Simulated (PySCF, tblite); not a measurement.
# AlF3: Lewis adducts

What do calculations give for the Lewis adducts of AlF3 (`[F][Al]([F])[F]`)?

Computed with tblite 0.8.0 and PySCF 2.14.0 and routines of our own; the level stands in each step. Atoms count from 0.

## (1) The system as given

4 atoms, charge 0, multiplicity 1; geometry from: start built from the parent or by distance geometry.

## (2) Geometry optimisation with GFN2-xTB

What the job is given:

```
{"job": {"kind": "relax", "xc": "GFN2-xTB", "basis": "xTB"}, "charge": 0, "multiplicity": 1}
F     -1.002200    -1.484600    -0.031900
Al    -0.003700    -0.005300     0.053800
F      1.813400    -0.121800    -0.021500
F     -0.787100     1.621200    -0.046100
```

The run is started by

```sh
> OMP_NUM_THREADS=1 python redox_run.py task.json out
```

The driver reads the jobs from task.json and runs them one after another.

Standard output:

```text
step      E/eV     max force
  0    -420.93919    2.888
  1    -421.25511    2.529
  2    -421.67019    2.464
  3    -421.79860    0.852
  4    -421.83058    0.211
  5    -421.83228    0.096
  6    -421.83248    0.085
  7    -421.83311    0.011
  8    -421.83312    0.006
```

Along the way:

| step | energy from step 0 (eV) | largest force (eV/Å) |
| --- | --- | --- |
| 0 | 0.0000 | 2.8875 |
| 1 | -0.3159 | 2.5286 |
| 2 | -0.7310 | 2.4642 |
| 3 | -0.8594 | 0.8522 |
| 4 | -0.8914 | 0.2106 |
| 5 | -0.8931 | 0.0960 |
| 6 | -0.8933 | 0.0848 |
| 7 | -0.8939 | 0.0110 |
| 8 | -0.8939 | 0.0058 |

Distances of close pairs at the start and the end, largest changes first:

| bond | before (Å) | after (Å) | change (Å) |
| --- | --- | --- | --- |
| Al1–F2 | 1.822 | 1.632 | -0.191 |
| Al1–F3 | 1.808 | 1.631 | -0.177 |
| F0–Al1 | 1.787 | 1.631 | -0.155 |

The next job starts from the end point, and lists it.

## (3) Harmonic vibrations with GFN2-xTB

What the job is given:

```
{"job": {"kind": "ir", "xc": "GFN2-xTB", "basis": "xTB"}, "charge": 0, "multiplicity": 1}
F     -0.908270    -1.348863    -0.010478
Al     0.006296     0.002136    -0.011507
F      1.633885    -0.110876    -0.000625
F     -0.711444     1.467148    -0.023098
```

Standard output:

```text
mode    cm-1     km/mol
  1     196.2     35.57
  2     196.3     35.67
  3     297.8     90.59
  4     633.5      0.00
  5     893.8    153.76
  6     894.5    153.98
ZPE 18.615  H(298)-E 33.280  G(298)-E -50.681 kJ/mol  S 281.61 J/(mol K)
```

Which atoms move in the most intense modes:

| cm⁻¹ | km/mol | atoms |
| --- | --- | --- |
| 196 | 35.6 | F0 40 %, F3 31 %, Al1 16 %, F2 13 % |
| 196 | 35.7 | F2 43 %, F3 25 %, F0 16 %, Al1 16 % |
| 298 | 90.6 | Al1 68 %, F2 11 %, F0 11 %, F3 11 % |
| 894 | 153.8 | Al1 52 %, F3 25 %, F0 23 % |
| 894 | 154.0 | Al1 52 %, F2 32 % |

## (4) Optimising the geometry at PBE0-D3(BJ)/ma-def2-SVP

What the job is given:

```
{"job": {"xc": "PBE0", "basis": "ma-def2-SVP", "d3": "d3bj", "grid": 1, "kind": "geom"}, "charge": 0, "multiplicity": 1}
F     -0.908270    -1.348863    -0.010478
Al     0.006296     0.002136    -0.011507
F      1.633885    -0.110876    -0.000625
F     -0.711444     1.467148    -0.023098
```

Standard output:

```text
step   0  E = -541.48457944  max force = 0.014027
step   1  E = -541.48539348  max force = 0.003190
step   2  E = -541.48547397  max force = 0.000567
step   3  E = -541.48550441  max force = 0.000659
step   4  E = -541.48550739  max force = 0.000220
optimisation converged
```

Run time: 5.2 s. Hardware: 1 thread of Arm Neoverse V2, shared host.

Step by step:

| step | energy from step 0 (eV) | largest force component (eV/Å) |
| --- | --- | --- |
| 0 | 0.0000 | 0.7213 |
| 1 | -0.0222 | 0.1640 |
| 2 | -0.0243 | 0.0292 |
| 3 | -0.0252 | 0.0339 |
| 4 | -0.0253 | 0.0113 |

Distances of close pairs at the start and the end, largest changes first:

| bond | before (Å) | after (Å) | change (Å) |
| --- | --- | --- | --- |
| Al1–F3 | 1.631 | 1.652 | +0.020 |
| F0–Al1 | 1.631 | 1.652 | +0.020 |
| Al1–F2 | 1.632 | 1.652 | +0.020 |

The final coordinates are the input of the step that follows.

| at the end point | value |
| --- | --- |
| point group (found at 0.08 Å tolerance) | D3h |
| rotational constants (GHz, main isotopes) | 6.506, 6.496, 3.251 |
| dipole moment (D) | 0.01 |

## (5) Harmonic vibrations (AlF3): PBE0-D3(BJ)/ma-def2-SVP

What the job is given:

```
{"job": {"xc": "PBE0", "basis": "ma-def2-SVP", "d3": "d3bj", "grid": 2, "kind": "hessian"}, "charge": 0, "multiplicity": 1}
F     -0.823092    -1.426357    -0.011395
Al     0.005450     0.002373    -0.011332
F      1.657090     0.000314    -0.011785
F     -0.819492     1.433216    -0.010820
```

Standard output:

```text
coarse grid: 4888 points
cycle   1  E = -541.2823803982  dE =  7.559e-02  |g| = 8.643e-01  |ddm| = 2.267e+00
cycle   2  E = -541.0890325034  dE =  1.933e-01  |g| = 1.413e+00  |ddm| = 1.681e+00
cycle   3  E = -541.4138083258  dE = -3.248e-01  |g| = 2.074e-02  |ddm| = 9.640e-01
cycle   4  E = -541.4138749018  dE = -6.658e-05  |g| = 4.670e-03  |ddm| = 3.855e-02
cycle   5  E = -541.4138780695  dE = -3.168e-06  |g| = 9.427e-04  |ddm| = 4.882e-03
final grid: 46704 points
cycle   6  E = -541.4852064207  dE = -2.012e-05  |g| = 3.725e-03  |ddm| = 1.123e-02
cycle   7  E = -541.4852037346  dE =  2.686e-06  |g| = 5.602e-03  |ddm| = 5.278e-03
cycle   8  E = -541.4852087070  dE = -4.972e-06  |g| = 1.388e-04  |ddm| = 3.210e-03
cycle   9  E = -541.4852087082  dE = -1.194e-09  |g| = 1.070e-04  |ddm| = 1.639e-04
cycle  10  E = -541.4852087099  dE = -1.715e-09  |g| = 2.921e-05  |ddm| = 6.816e-05
cycle  11  E = -541.4852087101  dE = -1.393e-10  |g| = 1.199e-06  |ddm| = 2.614e-05
cycle  12  E = -541.4852087101  dE = -1.478e-12  |g| = 1.256e-07  |ddm| = 2.488e-06
converged SCF energy = -541.4852087101

mode    cm-1
  1     235.4
  2     235.6
  3     293.9
  4     686.2
  5     957.3
  6     957.6
ZPE 20.133  H(298)-E 34.374  G(298)-E -48.720 kJ/mol  S 278.70 J/(mol K)
```

Run time: 20 s. Hardware: 1 thread of Arm Neoverse V2, shared host; peak memory 0.98 GiB.

Zero-point energy 20.13 kJ/mol (xTB gave 18.61).

## (6) Single point (AlF3): wB97X-D3(BJ)/ma-def2-TZVP

Geometry: PBE0-D3(BJ)/ma-def2-SVP.

What the job is given:

```
{"job": {"kind": "sp", "xc": "wB97X", "basis": "ma-def2-TZVP", "d3": "d3bj", "grid": 2}, "charge": 0, "multiplicity": 1}
F     -0.823092    -1.426357    -0.011395
Al     0.005450     0.002373    -0.011332
F      1.657090     0.000314    -0.011785
F     -0.819492     1.433216    -0.010820
```

Standard output:

```text
coarse grid: 4888 points
cycle   1  E = -542.2050587891  dE = -8.414e-03  |g| = 9.443e-01  |ddm| = 1.751e+00
cycle   2  E = -542.1822516833  dE =  2.281e-02  |g| = 1.137e+00  |ddm| = 1.216e+00
cycle   3  E = -542.3523688327  dE = -1.701e-01  |g| = 3.686e-02  |ddm| = 5.586e-01
cycle   4  E = -542.3527422254  dE = -3.734e-04  |g| = 9.896e-03  |ddm| = 4.865e-02
cycle   5  E = -542.3527836693  dE = -4.144e-05  |g| = 2.205e-03  |ddm| = 1.169e-02
cycle   6  E = -542.3527861261  dE = -2.457e-06  |g| = 7.647e-04  |ddm| = 3.213e-03
final grid: 46704 points
cycle   7  E = -542.3663525766  dE = -5.922e-05  |g| = 8.446e-03  |ddm| = 1.533e-02
cycle   8  E = -542.3663511090  dE =  1.468e-06  |g| = 8.825e-03  |ddm| = 6.593e-03
cycle   9  E = -542.3663609343  dE = -9.825e-06  |g| = 4.823e-04  |ddm| = 3.773e-03
cycle  10  E = -542.3663609612  dE = -2.687e-08  |g| = 9.361e-05  |ddm| = 2.001e-04
cycle  11  E = -542.3663609630  dE = -1.780e-09  |g| = 1.995e-05  |ddm| = 7.646e-05
converged SCF energy = -542.3663609630
```

Wall time 2.3 s (1 thread of Arm Neoverse V2, shared host); peak memory 0.5 GiB.

## (7) Relaxing the molecule with GFN2-xTB

This step treats AlHF₃−, `[F][AlH-]([F])[F]`.

What the job is given:

```
{"job": {"kind": "relax", "xc": "GFN2-xTB", "basis": "xTB"}, "charge": -1, "multiplicity": 1}
F     -0.806800    -1.432500    -0.016700
Al    -0.005300     0.011000    -0.034300
F      1.674500    -0.007300    -0.008600
F     -0.822000     1.447800    -0.031400
H      0.161300     0.081400    -1.596500
```

Standard output:

```text
step      E/eV     max force
  0    -442.67716    2.608
  1    -442.86178    2.127
  2    -443.24552    1.841
  3    -443.31528    1.252
  4    -443.50198    0.713
  5    -443.56154    0.643
  6    -443.58989    0.639
  7    -443.60915    0.478
  8    -443.62092    0.196
  9    -443.62273    0.113
 10    -443.62304    0.049
 11    -443.62313    0.034
 12    -443.62323    0.043
 13    -443.62339    0.059
 14    -443.62357    0.068
 15    -443.62368    0.040
 16    -443.62372    0.018
 17    -443.62374    0.017
 18    -443.62376    0.023
 19    -443.62380    0.026
 20    -443.62383    0.019
 21    -443.62384    0.006
```

Relaxation path:

| step | energy from step 0 (eV) | largest force (eV/Å) |
| --- | --- | --- |
| 0 | 0.0000 | 2.6077 |
| 1 | -0.1846 | 2.1270 |
| 2 | -0.5684 | 1.8411 |
| 3 | -0.6381 | 1.2521 |
| 4 | -0.8248 | 0.7128 |
| 5 | -0.8844 | 0.6430 |
| 6 | -0.9127 | 0.6389 |
| 7 | -0.9320 | 0.4784 |
| 8 | -0.9438 | 0.1957 |
| 9 | -0.9456 | 0.1126 |
| 10 | -0.9459 | 0.0493 |
| 11 | -0.9460 | 0.0339 |
| 12 | -0.9461 | 0.0433 |
| 13 | -0.9462 | 0.0590 |
| 14 | -0.9464 | 0.0675 |
| 15 | -0.9465 | 0.0402 |
| 16 | -0.9466 | 0.0177 |
| 17 | -0.9466 | 0.0175 |
| 18 | -0.9466 | 0.0227 |
| 19 | -0.9466 | 0.0265 |
| 20 | -0.9467 | 0.0194 |
| 21 | -0.9467 | 0.0061 |

Close pairs (by a distance rule), those that changed most:

| bond | before (Å) | after (Å) | change (Å) |
| --- | --- | --- | --- |
| F0–Al1 | 1.651 | 1.699 | +0.048 |
| Al1–F3 | 1.653 | 1.699 | +0.047 |
| Al1–H4 | 1.573 | 1.543 | -0.029 |
| Al1–F2 | 1.680 | 1.699 | +0.019 |

The end geometry stands in the next job.

## (8) Harmonic vibrations with GFN2-xTB

What the job is given:

```
{"job": {"kind": "ir", "xc": "GFN2-xTB", "basis": "xTB"}, "charge": -1, "multiplicity": 1}
F     -0.783471    -1.378735     0.136574
Al     0.041572     0.020575    -0.362213
F      1.623166     0.009884     0.258319
F     -0.783522     1.401983     0.184005
H      0.103956     0.046755    -1.904178
```

Standard output:

```text
mode    cm-1     km/mol
  1     178.7      6.90
  2     178.8      6.91
  3     264.0     41.35
  4     576.2     73.04
  5     624.2     14.16
  6     624.3     14.46
  7     721.9    431.38
  8     722.3    430.94
  9    1774.8    288.63
ZPE 33.885  H(298)-E 49.930  G(298)-E -38.140 kJ/mol  S 295.39 J/(mol K)
```

The strongest bands and the atoms that carry them (share of the mass-weighted mode):

| cm⁻¹ | km/mol | atoms |
| --- | --- | --- |
| 179 | 6.9 | F0 38 %, F3 33 %, F2 15 %, Al1 12 % |
| 264 | 41.4 | Al1 42 %, F3 19 %, F2 19 %, F0 19 % |
| 576 | 73.0 | F0 26 %, F3 26 %, F2 25 %, Al1 23 % |
| 624 | 14.2 | H4 58 %, F3 18 %, F0 14 % |
| 624 | 14.5 | H4 58 %, F2 22 % |
| 722 | 431.4 | Al1 43 %, H4 35 %, F0 12 %, F3 10 % |
| 722 | 430.9 | Al1 43 %, H4 34 %, F2 15 % |
| 1775 | 288.6 | H4 97 % |

## (9) Optimising the geometry at PBE0-D3(BJ)/ma-def2-SVP

This step treats AlHF₃−, `[F][AlH-]([F])[F]`.

What the job is given:

```
{"job": {"xc": "PBE0", "basis": "ma-def2-SVP", "d3": "d3bj", "grid": 1, "kind": "geom"}, "charge": -1, "multiplicity": 1}
F     -0.783471    -1.378735     0.136574
Al     0.041572     0.020575    -0.362213
F      1.623166     0.009884     0.258319
F     -0.783522     1.401983     0.184005
H      0.103956     0.046755    -1.904178
```

Standard output:

```text
step   0  E = -542.17286057  max force = 0.020052
step   1  E = -542.17536776  max force = 0.003136
step   2  E = -542.17550407  max force = 0.000566
step   3  E = -542.17552063  max force = 0.000146
step   4  E = -542.17556049  max force = 0.001128
step   5  E = -542.17558560  max force = 0.001282
step   6  E = -542.17559319  max force = 0.000552
step   7  E = -542.17559589  max force = 0.000089
optimisation converged
```

It took 9.5 s on 1 thread of Arm Neoverse V2, shared host.

Step by step:

| step | energy from step 0 (eV) | largest force component (eV/Å) |
| --- | --- | --- |
| 0 | 0.0000 | 1.0311 |
| 1 | -0.0682 | 0.1613 |
| 2 | -0.0719 | 0.0291 |
| 3 | -0.0724 | 0.0075 |
| 4 | -0.0735 | 0.0580 |
| 5 | -0.0742 | 0.0659 |
| 6 | -0.0744 | 0.0284 |
| 7 | -0.0744 | 0.0046 |

Close pairs (by a distance rule), those that changed most:

| bond | before (Å) | after (Å) | change (Å) |
| --- | --- | --- | --- |
| Al1–H4 | 1.543 | 1.613 | +0.069 |
| Al1–F2 | 1.699 | 1.726 | +0.027 |
| F0–Al1 | 1.699 | 1.725 | +0.026 |
| Al1–F3 | 1.699 | 1.725 | +0.026 |

The end geometry stands in the next job.

| at the end point | value |
| --- | --- |
| point group (found at 0.08 Å tolerance) | C3v |
| rotational constants (GHz, main isotopes) | 5.947, 5.929, 3.406 |

## (10) Harmonic vibrations (AlHF₃−): PBE0-D3(BJ)/ma-def2-SVP

What the job is given:

```
{"job": {"xc": "PBE0", "basis": "ma-def2-SVP", "d3": "d3bj", "grid": 2, "kind": "hessian"}, "charge": -1, "multiplicity": 1}
F     -0.856587    -1.358141     0.135571
Al     0.045569     0.019640    -0.378211
F      1.574779    -0.005934     0.420800
F     -0.802323     1.433693     0.129233
H      0.238959     0.010509    -1.979239
```

Standard output:

```text
coarse grid: 5504 points
cycle   1  E = -541.9622691736  dE = -1.964e-01  |g| = 9.057e-01  |ddm| = 2.076e+00
cycle   2  E = -541.7462538906  dE =  2.160e-01  |g| = 1.492e+00  |ddm| = 1.399e+00
cycle   3  E = -542.1075445682  dE = -3.613e-01  |g| = 1.192e-02  |ddm| = 8.426e-01
cycle   4  E = -542.1076013007  dE = -5.673e-05  |g| = 4.166e-03  |ddm| = 2.565e-02
cycle   5  E = -542.1076063669  dE = -5.066e-06  |g| = 6.413e-04  |ddm| = 6.782e-03
final grid: 52080 points
cycle   6  E = -542.1754790820  dE = -1.365e-05  |g| = 1.663e-03  |ddm| = 1.002e-02
cycle   7  E = -542.1754786354  dE =  4.466e-07  |g| = 2.390e-03  |ddm| = 2.458e-03
cycle   8  E = -542.1754795521  dE = -9.167e-07  |g| = 1.224e-04  |ddm| = 1.312e-03
cycle   9  E = -542.1754795544  dE = -2.262e-09  |g| = 4.790e-05  |ddm| = 1.676e-04
cycle  10  E = -542.1754795546  dE = -2.759e-10  |g| = 2.775e-05  |ddm| = 4.918e-05
cycle  11  E = -542.1754795547  dE = -1.174e-10  |g| = 1.450e-06  |ddm| = 1.479e-05
cycle  12  E = -542.1754795548  dE = -2.274e-12  |g| = 1.833e-07  |ddm| = 2.119e-06
converged SCF energy = -542.1754795548

mode    cm-1
  1     225.1
  2     225.7
  3     326.4
  4     651.5
  5     659.1
  6     659.9
  7     766.7
  8     767.0
  9    1819.2
ZPE 36.489  H(298)-E 51.667  G(298)-E -34.601 kJ/mol  S 289.35 J/(mol K)
```

It took 29 s on 1 thread of Arm Neoverse V2, shared host; peak memory 1 GiB.

Zero-point energy 36.49 kJ/mol (xTB gave 33.88).

## (11) Single point (AlHF₃−): wB97X-D3(BJ)/ma-def2-TZVP

Geometry: PBE0-D3(BJ)/ma-def2-SVP.

What the job is given:

```
{"job": {"kind": "sp", "xc": "wB97X", "basis": "ma-def2-TZVP", "d3": "d3bj", "grid": 2}, "charge": -1, "multiplicity": 1}
F     -0.856587    -1.358141     0.135571
Al     0.045569     0.019640    -0.378211
F      1.574779    -0.005934     0.420800
F     -0.802323     1.433693     0.129233
H      0.238959     0.010509    -1.979239
```

Standard output:

```text
coarse grid: 5504 points
cycle   1  E = -542.8685725733  dE = -2.819e-01  |g| = 1.035e+00  |ddm| = 1.632e+00
cycle   2  E = -542.8275974038  dE =  4.098e-02  |g| = 1.296e+00  |ddm| = 1.004e+00
cycle   3  E = -543.0506351845  dE = -2.230e-01  |g| = 4.225e-02  |ddm| = 4.850e-01
cycle   4  E = -543.0513062244  dE = -6.710e-04  |g| = 5.671e-03  |ddm| = 9.489e-02
cycle   5  E = -543.0513302392  dE = -2.401e-05  |g| = 2.107e-03  |ddm| = 3.146e-02
cycle   6  E = -543.0513316587  dE = -1.419e-06  |g| = 5.017e-04  |ddm| = 9.195e-03
final grid: 52080 points
cycle   7  E = -543.0599402913  dE = -7.705e-05  |g| = 1.132e-02  |ddm| = 1.668e-02
cycle   8  E = -543.0599369842  dE =  3.307e-06  |g| = 1.228e-02  |ddm| = 8.434e-03
cycle   9  E = -543.0599559161  dE = -1.893e-05  |g| = 4.078e-04  |ddm| = 4.393e-03
cycle  10  E = -543.0599559353  dE = -1.925e-08  |g| = 1.097e-04  |ddm| = 2.297e-04
cycle  11  E = -543.0599559371  dE = -1.811e-09  |g| = 2.731e-05  |ddm| = 1.073e-04
converged SCF energy = -543.0599559371
```

Run time: 2.8 s. Hardware: 1 thread of Arm Neoverse V2, shared host; peak memory 0.54 GiB.

## (12) Single point (AlHF₃−): wB97X-D3(BJ)/ma-def2-TZVP in dichloromethane

Geometry: PBE0-D3(BJ)/ma-def2-SVP.

What the job is given:

```
{"job": {"kind": "sp", "xc": "wB97X", "basis": "ma-def2-TZVP", "d3": "d3bj", "grid": 2, "solvent": "dichloromethane"}, "charge": -1, "multiplicity": 1}
F     -0.856587    -1.358141     0.135571
Al     0.045569     0.019640    -0.378211
F      1.574779    -0.005934     0.420800
F     -0.802323     1.433693     0.129233
H      0.238959     0.010509    -1.979239
```

Standard output:

```text
final grid: 52080 points
cycle   1  E = -543.1404584233  dE = -2.872e-04  |g| = 8.629e-03  |ddm| = 8.349e-02
cycle   2  E = -543.1404805289  dE = -2.211e-05  |g| = 7.087e-03  |ddm| = 2.651e-02
cycle   3  E = -543.1404881191  dE = -7.590e-06  |g| = 1.675e-03  |ddm| = 5.806e-03
cycle   4  E = -543.1404893458  dE = -1.227e-06  |g| = 1.438e-04  |ddm| = 7.677e-03
cycle   5  E = -543.1404893617  dE = -1.590e-08  |g| = 4.961e-05  |ddm| = 8.064e-04
cycle   6  E = -543.1404893637  dE = -1.946e-09  |g| = 7.921e-06  |ddm| = 3.516e-04
converged SCF energy = -543.1404893637
```

It took 2.4 s on 1 thread of Arm Neoverse V2, shared host; peak memory 0.57 GiB.

## (13) Single point (AlF₃): wB97X-D3(BJ)/ma-def2-TZVP in dichloromethane

Geometry: PBE0-D3(BJ)/ma-def2-SVP.

What the job is given:

```
{"job": {"kind": "sp", "xc": "wB97X", "basis": "ma-def2-TZVP", "d3": "d3bj", "grid": 2, "solvent": "dichloromethane"}, "charge": 0, "multiplicity": 1}
F     -0.823092    -1.426357    -0.011395
Al     0.005450     0.002373    -0.011332
F      1.657090     0.000314    -0.011785
F     -0.819492     1.433216    -0.010820
```

Standard output:

```text
final grid: 46704 points
cycle   1  E = -542.3787463156  dE = -7.253e-04  |g| = 2.309e-02  |ddm| = 8.882e-02
cycle   2  E = -542.3787848496  dE = -3.853e-05  |g| = 2.135e-02  |ddm| = 3.898e-02
cycle   3  E = -542.3788440793  dE = -5.923e-05  |g| = 2.933e-03  |ddm| = 9.259e-03
cycle   4  E = -542.3788463170  dE = -2.238e-06  |g| = 6.285e-04  |ddm| = 3.727e-03
cycle   5  E = -542.3788465608  dE = -2.438e-07  |g| = 1.072e-04  |ddm| = 1.960e-03
cycle   6  E = -542.3788465644  dE = -3.559e-09  |g| = 2.400e-05  |ddm| = 1.311e-04
converged SCF energy = -542.3788465644
```

Run time: 2 s. Hardware: 1 thread of Arm Neoverse V2, shared host; peak memory 0.52 GiB.

## (14) Geometry optimisation with GFN2-xTB

This step treats AlF₄−, `[F][Al-]([F])([F])[F]`.

What the job is given:

```
{"job": {"kind": "relax", "xc": "GFN2-xTB", "basis": "xTB"}, "charge": -1, "multiplicity": 1}
F     -0.806800    -1.432500    -0.016700
Al    -0.005300     0.011000    -0.034300
F      1.674500    -0.007300    -0.008600
F     -0.822000     1.447800    -0.031400
F      0.187300     0.094900    -1.857300
```

Standard output:

```text
step      E/eV     max force
  0    -559.42161    4.554
  1    -559.77120    3.613
  2    -560.10149    4.512
  3    -560.27056    1.212
  4    -560.36931    0.908
  5    -560.54984    0.690
  6    -560.56948    0.546
  7    -560.59255    0.306
  8    -560.59447    0.170
  9    -560.59544    0.043
 10    -560.59554    0.042
 11    -560.59696    0.097
 12    -560.59719    0.074
 13    -560.59731    0.020
 14    -560.59732    0.010
 15    -560.59734    0.013
 16    -560.59735    0.013
 17    -560.59736    0.010
 18    -560.59736    0.003
```

Along the way:

| step | energy from step 0 (eV) | largest force (eV/Å) |
| --- | --- | --- |
| 0 | 0.0000 | 4.5541 |
| 1 | -0.3496 | 3.6131 |
| 2 | -0.6799 | 4.5118 |
| 3 | -0.8490 | 1.2122 |
| 4 | -0.9477 | 0.9083 |
| 5 | -1.1282 | 0.6899 |
| 6 | -1.1479 | 0.5457 |
| 7 | -1.1709 | 0.3058 |
| 8 | -1.1729 | 0.1696 |
| 9 | -1.1738 | 0.0430 |
| 10 | -1.1739 | 0.0417 |
| 11 | -1.1753 | 0.0965 |
| 12 | -1.1756 | 0.0741 |
| 13 | -1.1757 | 0.0201 |
| 14 | -1.1757 | 0.0103 |
| 15 | -1.1757 | 0.0135 |
| 16 | -1.1757 | 0.0128 |
| 17 | -1.1757 | 0.0102 |
| 18 | -1.1757 | 0.0032 |

Close pairs (by a distance rule), those that changed most:

| bond | before (Å) | after (Å) | change (Å) |
| --- | --- | --- | --- |
| Al1–F4 | 1.835 | 1.684 | -0.151 |
| F0–Al1 | 1.651 | 1.684 | +0.032 |
| Al1–F3 | 1.653 | 1.684 | +0.031 |
| Al1–F2 | 1.680 | 1.684 | +0.003 |

The final coordinates are the input of the step that follows.

## (15) Vibrational analysis with GFN2-xTB

What the job is given:

```
{"job": {"kind": "ir", "xc": "GFN2-xTB", "basis": "xTB"}, "charge": -1, "multiplicity": 1}
F     -0.772523    -1.362468     0.106586
Al     0.045670     0.022814    -0.389686
F      1.605589     0.009682     0.243289
F     -0.773090     1.386351     0.162620
F      0.122045     0.057619    -2.071162
```

Standard output:

```text
mode    cm-1     km/mol
  1     149.6      0.00
  2     149.7      0.00
  3     256.1     50.88
  4     256.1     50.87
  5     256.2     50.84
  6     551.2      0.00
  7     720.6    215.87
  8     720.7    215.84
  9     721.0    215.90
ZPE 22.618  H(298)-E 40.998  G(298)-E -50.122 kJ/mol  S 305.62 J/(mol K)
```

The strongest bands and the atoms that carry them (share of the mass-weighted mode):

| cm⁻¹ | km/mol | atoms |
| --- | --- | --- |
| 256 | 50.9 | Al1 21 %, F4 21 %, F3 20 %, F0 19 % |
| 256 | 50.9 | Al1 21 %, F0 21 %, F3 20 %, F2 19 % |
| 256 | 50.8 | Al1 21 %, F2 21 %, F3 20 %, F4 19 % |
| 721 | 215.9 | Al1 52 %, F0 26 %, F3 20 % |
| 721 | 215.8 | Al1 52 %, F4 20 %, F3 13 %, F0 10 % |
| 721 | 215.9 | Al1 52 %, F2 29 %, F4 16 % |

## (16) Optimising the geometry at PBE0-D3(BJ)/ma-def2-SVP

This step treats AlF4−, `[F][Al-]([F])([F])[F]`.

What the job is given:

```
{"job": {"xc": "PBE0", "basis": "ma-def2-SVP", "d3": "d3bj", "grid": 1, "kind": "geom"}, "charge": -1, "multiplicity": 1}
F     -0.772523    -1.362468     0.106586
Al     0.045670     0.022814    -0.389686
F      1.605589     0.009682     0.243289
F     -0.773090     1.386351     0.162620
F      0.122045     0.057619    -2.071162
```

Standard output:

```text
step   0  E = -641.35088407  max force = 0.015196
step   1  E = -641.35231830  max force = 0.004497
step   2  E = -641.35246008  max force = 0.000390
step   3  E = -641.35245971  max force = 0.000078
optimisation converged
```

Wall time 7 s (1 thread of Arm Neoverse V2, shared host); peak memory 0.38 GiB.

Relaxation path:

| step | energy from step 0 (eV) | largest force component (eV/Å) |
| --- | --- | --- |
| 0 | 0.0000 | 0.7814 |
| 1 | -0.0390 | 0.2312 |
| 2 | -0.0429 | 0.0201 |
| 3 | -0.0429 | 0.0040 |

Close pairs (by a distance rule), those that changed most:

| bond | before (Å) | after (Å) | change (Å) |
| --- | --- | --- | --- |
| Al1–F2 | 1.684 | 1.711 | +0.028 |
| Al1–F4 | 1.684 | 1.711 | +0.028 |
| Al1–F3 | 1.684 | 1.711 | +0.027 |
| F0–Al1 | 1.684 | 1.711 | +0.027 |

The end geometry stands in the next job.

| at the end point | value |
| --- | --- |
| point group (found at 0.08 Å tolerance) | Td |
| rotational constants (GHz, main isotopes) | 3.413, 3.410, 3.397 |

(Continued in part 2 of 3.)
